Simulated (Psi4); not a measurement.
**TiF4 (SMILES [F][Ti]([F])([F])[F]): TPSS/def2-SVP**

Aim: the energy change on altering one bond length of TiF4 at TPSS/def2-SVP, from 2 runs. 

The calculation is run with Psi4 1.11.

8 further runs of the same task are left out: 8 that didn't finish.

## 1. The system as given

TiF4 has 5 atoms, charge 0, and is taken as a singlet. SMILES: `[F][Ti]([F])([F])[F]`. The shape is that of a PBE0-D4/def2-TZVP optimisation.

Bond lengths: F1–Ti2 1.740 Å, Ti2–F3 1.740 Å, Ti2–F4 1.740 Å, Ti2–F5 1.740 Å. Angles: F1–Ti2–F3 109.5°, F1–Ti2–F4 109.5°, F1–Ti2–F5 109.5°, F3–Ti2–F4 109.5°, F3–Ti2–F5 109.5°, F4–Ti2–F5 109.5°.

## 2. A single-point energy at TPSS/def2-SVP

File calc.in:

```
memory 2.2 GB

molecule molecule1 {
  0 1
  F      0.175050    -0.756690     1.556510
  Ti    -0.000010     0.000040     0.000020
  F     -1.250130     1.207040     0.079520
  F     -0.427660    -1.200750    -1.183680
  F      1.502740     0.750380    -0.452370
  units angstrom
  symmetry c1
  no_reorient
  no_com
}

set globals {
  basis                def2-SVP
  puream               true
  e_convergence        1e-09
  d_convergence        1e-08
  scf_type             pk
  dft_radial_points    99
  dft_spherical_points 590
}

energy("tpss")
```

Run with:

```bash
$ psi4 calc.in calc.out -n 1
```

calc.out:

```text
[...]
  Running in c1 symmetry.
[...]
  Nuclear repulsion =  331.469148447918315
[...]
  Multiplicity = 1
[...]
  Nalpha       = 29
  Nbeta        = 29
[...]
    Number of basis functions: 87
[...]
   @RKS iter   1: -1248.43721820477867   -7.29371e-01   1.13935e-02 DIIS/ADIIS
[...]
   @RKS iter  14: -1248.78854583580937   -8.18545e-12   5.37424e-09 DIIS
[...]
    Orbital Energies [Eh]
    ---------------------
    Doubly Occupied:
       1A   -178.263254     2A    -24.438279     3A    -24.438245
       4A    -24.438242     5A    -24.438241     6A    -19.702041
       7A    -16.435849     8A    -16.435849     9A    -16.435848
      10A     -2.368616    11A     -1.516650    12A     -1.516649
      13A     -1.516648    14A     -1.080630    15A     -1.065804
      16A     -1.065800    17A     -1.065797    18A     -0.434736
      19A     -0.434735    20A     -0.434729    21A     -0.422567
      22A     -0.422559    23A     -0.411560    24A     -0.390382
      25A     -0.390380    26A     -0.390379    27A     -0.375508
      28A     -0.375506    29A     -0.375505
[...]
  @RKS Final Energy: -1248.78854583580937
   => Energetics <=
    Nuclear Repulsion Energy =            331.4691484479183146
    One-Electron Energy =               -2381.1266956650943030
    Two-Electron Energy =                 884.8959530666164710
    DFT Exchange-Correlation Energy =     -84.0269516852496423
    Empirical Dispersion Energy =           0.0000000000000000
    VV10 Nonlocal Energy =                  0.0000000000000000
    Total Energy =                      -1248.7885458358093729
[...]
 Multipole Moments:
 ------------------------------------------------------------------------------------
     Multipole            Electronic (a.u.)      Nuclear  (a.u.)        Total (a.u.)
 ------------------------------------------------------------------------------------
 L = 1.  Multiply by 2.5417464519 to convert [e a0] to [Debye]
 Dipole X            :          0.0004152           -0.0004157           -0.0000005
 Dipole Y            :         -0.0012094            0.0013228            0.0001134
 Dipole Z            :         -0.0004341            0.0004913            0.0000572
 Magnitude           :                                                    0.0001270
[...]
```

Run time: 21 s. Hardware: 1 thread of Intel Xeon 6975P-C (Granite Rapids), shared host; peak memory 0.94 GiB.

## 3. The distorted shape: energy and gradient at TPSS/def2-SVP

File calc.inp:

```
memory 2200 MB

molecule geom {
  0 1
  F      0.45199603    -1.08962364     3.27684746
  Ti     0.12118058     0.34038881     0.33550765
  F     -2.24120385     2.62128824     0.48574087
  F     -0.80816027    -2.26908864    -2.23683102
  F      2.96096651     1.75832591    -0.51938556
  units bohr
  symmetry c1
  no_reorient
  no_com
}

set {
  basis                def2-SVP
  puream               true
  e_convergence        1e-09
  d_convergence        1e-08
  scf_type             pk
  dft_radial_points    99
  dft_spherical_points 590
}

e, wfn = gradient('tpss', return_wfn=True)
oeprop(wfn, 'DIPOLE', 'QUADRUPOLE', 'WIBERG_LOWDIN_INDICES', title='TPSS')
```

Run with:

```bash
$ psi4 calc.inp calc.out -n 1
```

calc.out:

```text
[...]
  Running in c1 symmetry.
[...]
  Nuclear repulsion =  320.404965706107077
[...]
  Multiplicity = 1
[...]
  Nalpha       = 29
  Nbeta        = 29
[...]
    Number of basis functions: 87
[...]
   @RKS iter   1: -1248.35409531259393   -7.53139e-01   1.18667e-02 DIIS/ADIIS
[...]
   @RKS iter  15: -1248.76449971920965   -3.86535e-12   3.74675e-09 DIIS
[...]
    Orbital Energies [Eh]
    ---------------------
    Doubly Occupied:
       1A   -178.297096     2A    -24.455470     3A    -24.455445
       4A    -24.455441     5A    -24.394178     6A    -19.732085
       7A    -16.466476     8A    -16.466211     9A    -16.466211
      10A     -2.389173    11A     -1.537577    12A     -1.537575
      13A     -1.524719    14A     -1.092624    15A     -1.081470
      16A     -1.081468    17A     -1.015071    18A     -0.448325
      19A     -0.448323    20A     -0.436267    21A     -0.428111
      22A     -0.428105    23A     -0.413264    24A     -0.398999
      25A     -0.398996    26A     -0.390321    27A     -0.364038
      28A     -0.329947    29A     -0.329946
[...]
  @RKS Final Energy: -1248.76449971920965
   => Energetics <=
    Nuclear Repulsion Energy =            320.4049657061070775
    One-Electron Energy =               -2358.6393623045619279
    Two-Electron Energy =                 873.4140291970167027
    DFT Exchange-Correlation Energy =     -83.9441323177717322
    Empirical Dispersion Energy =           0.0000000000000000
    VV10 Nonlocal Energy =                  0.0000000000000000
    Total Energy =                      -1248.7644997192096525
[...]
  -Total Gradient:
     Atom            X                  Y                   Z
    ------   -----------------  -----------------  -----------------
       1        0.000075711547    -0.002597311885     0.002865132272
       2        0.019153241571     0.053767689286     0.052999393458
       3       -0.003251166937     0.002170024068    -0.000635052691
       4       -0.019325600656    -0.054269808038    -0.053497130683
       5        0.003295070180     0.001012900947    -0.001832299061
[...]
 Multipole Moments:
 ------------------------------------------------------------------------------------
     Multipole            Electronic (a.u.)      Nuclear  (a.u.)        Total (a.u.)
 ------------------------------------------------------------------------------------
 L = 1.  Multiply by 2.5417464519 to convert [e a0] to [Debye]
 Dipole X            :         -5.8217719            5.9383585            0.1165866
 Dipole Y            :        -16.3491477           16.6766706            0.3275229
 Dipole Z            :        -16.1156971           16.4385140            0.3228170
 Magnitude           :                                                    0.4744202
 L = 2.  Multiply by 1.3450342976 to convert [e a0^2] to [Debye ang]
 Quadrupole XX       :       -159.4220888          132.1527314          -27.2693574
 Quadrupole XY       :         -7.2574833            6.9625284           -0.2949549
[...]
```

Wall time 26 s (1 thread of Intel Xeon 6975P-C (Granite Rapids), shared host); peak memory 0.94 GiB.

## 4. Outcome

At TPSS/def2-SVP:

| quantity | value |
| --- | --- |
| first shape: total energy | -1248.78855 Eh |
| first shape: dipole moment | 0.00 D |
| first shape: HOMO energy | -10.22 eV |
| first shape: LUMO energy | -3.81 eV |
| first shape: HOMO–LUMO gap | 6.41 eV |
| distorted shape: total energy | -1248.76450 Eh |
| distorted shape: dipole moment | 1.21 D |
| distorted shape: HOMO energy | -8.98 eV |
| distorted shape: LUMO energy | -4.48 eV |
| distorted shape: HOMO–LUMO gap | 4.50 eV |
| distorted shape: largest force on an atom | 4.043 eV/Å |
| energy change with the Ti2–F4 bond stretched from 1.740 to 2.000 Å | 0.654 eV |

With the Ti2–F4 bond stretched from 1.740 to 2.000 Å the energy rises by 0.65 eV (15.1 kcal/mol). The first shape isn't relaxed at this level, so the change isn't measured from a minimum.
